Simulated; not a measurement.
# KSn: one candidate of a structure search, part 3 of 3

The task: take a trial cell of KSn to zero force and stress.

DFT PBE, scalar-relativistic, plane waves, PAW. The steps go on from the part before.

## 4. Full relaxation

The end of the coarse run is made exact in the group found at a tolerance of 0.06 Å and reduced to its primitive cell.

File input.yaml:

```yaml
crystal:
  lattice:
    - [0.0, 3.5246590705, 3.5246590705]
    - [3.5246590705, 0.0, 3.5246590705]
    - [3.5246590705, 3.5246590705, 0.0]
  atoms:
    - { symbol: K, position: [0.0, 0.0, 0.0] }
    - { symbol: Sn, position: [0.5, 0.5, 0.5] }
basis:
  ecutwfc: 420
kpoints:
  mp_grid: { grid: [14, 14, 14] }
hamiltonian:
  xc: pbe
scf:
  occupations: { method: gaussian, width: 0.1 }
output:
  forces: true
  stress: true
  eigenvalues: true
relax:
  adjacent_minimum: "off"
  f_tol: 0.01
  max_steps: 80
  cell: { stress_tol: 0.05 }
```

On the command line:

```
$ dft run input.yaml --threads 1 --pin off --max-ram 2560MiB --backend cpu --events-out ev --progress --plain --runs-dir out
```

The program printed, cut to the lines that bear on the results:

```text
Warning: RAYON_NUM_THREADS=1 ignored (pool sized by the plan → 1); use --threads N
[...]
Pseudopotentials: kind: paw
Pseudopotential: K, paw, valence charge 9, recommended cutoff 420 eV (normal), K.paw
Pseudopotential: Sn, paw, valence charge 14, recommended cutoff 420 eV (normal), Sn.paw
Functional definition: PBE
[...]
Crystal: 2 atoms, lattice volume = 87.575 Å³
[...]
  F+E_penalty+E_count = -7561.05738837 eV   max|allowed force component| = 2.150e-29 eV/Å   (the final SCF, on the basis selected at the relaxed cell)
  cell:  # Å, volume = 89.9235 Å³
    - [1.9617182326648025e-33, 3.555884720760789, 3.555884720760789]
    - [3.555884720760789, -9.935975464146402e-34, 3.555884720760789]
    - [3.555884720760789, 3.555884720760789, -1.0190744065791178e-33]
  atoms:
    - { symbol: K, position: [-8.53774921583022e-37, 1.4229582057084933e-36, 3.699691341415239e-36] }
    - { symbol: Sn, position: [0.5, 0.5, 0.5] }
```

It took 36 s on 1 thread of Arm Neoverse V1, shared host; peak memory 0.44 GiB.

Relaxation path:

```csv
step,energy from step 1 (eV/cell),largest force component (eV/Å),pressure (GPa),volume (Å³)
1,0.0000,0.0000,0.32,87.58
2,-0.0015,0.0000,0.19,88.50
3,-0.0023,0.0000,0.01,89.92
4,-0.0024,0.0000,0.01,89.92
```

Step 1 is the start. Step 4 repeats the geometry before it on a plane-wave basis chosen anew for that cell, so its energy need not be comparable with the rows above.

Lengths and angles in the start's conventional setting:

|  | before | after | change |
| --- | --- | --- | --- |
| a (Å) | 7.049 | 7.112 | +0.9 % |
| b (Å) | 7.049 | 7.112 | +0.9 % |
| c (Å) | 7.049 | 7.112 | +0.9 % |
| volume (Å³/atom) | 43.79 | 44.96 | +2.7 % |
| shortest distance (Å) | 3.525 | 3.556 | +0.9 % |
| space group (0.01 Å) | Fm-3m | Fm-3m | same |

The run keeps the 48 symmetry operations of the start, so it could not have lowered the symmetry.

## 5. The same system, input altered

Edit input.yaml of step 4 so:

```diff
@@ -11,3 +11,3 @@
 kpoints:
-  mp_grid: { grid: [14, 14, 14] }
+  mp_grid: { grid: [1, 1, 1] }
 hamiltonian:
@@ -16,6 +16,7 @@
   occupations: { method: gaussian, width: 0.1 }
+  max_iter: 50
 output:
   forces: true
+  eigenvalues: true
   stress: true
-  eigenvalues: true
 relax:
```

On the command line:

```
$ dft run input.yaml --threads 1 --pin off --max-ram 2560MiB --backend cpu --events-out ev --progress --plain --runs-dir out
```

The program printed, cut to the lines that bear on the results:

```text
Warning: RAYON_NUM_THREADS=1 ignored (pool sized by the plan → 1); use --threads N
[...]
[... 4 set-up lines as earlier in the session ...]
[...]
Crystal: 2 atoms, lattice volume = 87.575 Å³
[...]
  F+E_penalty+E_count = -7558.05639000 eV   max|allowed force component| = 1.403e-26 eV/Å   (the final SCF, on the basis selected at the relaxed cell)
  cell:  # Å, volume = 302.1712 Å³
    - [1.7021883320704238e-33, 5.326080289115185, 5.326080289115185]
    - [5.326080289115185, 5.051427557361846e-34, 5.326080289115185]
    - [5.326080289115185, 5.326080289115185, 3.855365480052181e-34]
  atoms:
    - { symbol: K, position: [-1.0245320587463655e-35, 1.707552081780472e-35, 2.618245214255774e-35] }
    - { symbol: Sn, position: [0.5, 0.5, 0.5] }
```

Wall time 19 s (1 thread of Arm Neoverse V1, shared host); peak memory 0.41 GiB.

## 6. Checking the result

This run ends as converged, with warnings (open shared shell at semilocal close). That alone doesn't make the input a sound one.

The suspect setting: kpoints.mp_grid.grid is [1, 1, 1]. The zone is sampled at a single point, which suits only large cells or molecules.

The way back: set kpoints.mp_grid.grid to [14, 14, 14].

```csv
run,ending,energy change,pressure (GPa),gap (eV),force (eV/Å),cycles,time
step 4,converged,0,0.0,0.00,0.00,-,36 s
altered,converged,+1.50 eV/atom,0.0,0.00,0.00,-,19 s
```

Changing the k-point mesh moves the energy by +1.50 eV/atom, and the final volume goes from 89.92 to 302.17 Å³. The energy is not variational in the mesh, so the sign tells nothing. Cost: 19 s against 36 s.

## 7. Results

This closing draws on all 3 parts. Changes of volume or cell count from the first structure of part 1.

```
                              quantity                                                                      value
symmetry at the end (tolerance 0.05 Å)                                                space group Fm-3m (No. 225)
                     conventional cell  a = 7.112 Å, b = 7.112 Å, c = 7.112 Å, α = 90.00°, β = 90.00°, γ = 90.00°
                                volume                                                              44.96 Å³/atom
     energy over the elements, grey Sn                                                              +0.47 eV/atom
                       gap on the mesh                                                               none (metal)
```

**Reading.** The space group Fm-3m (No. 225) is kept, and the volume per atom grows by 72.7 % from the first guess. With a positive formation energy it can't be a ground state. No finished test with a distortion of lower symmetry is shown, so the end may be a saddle point.
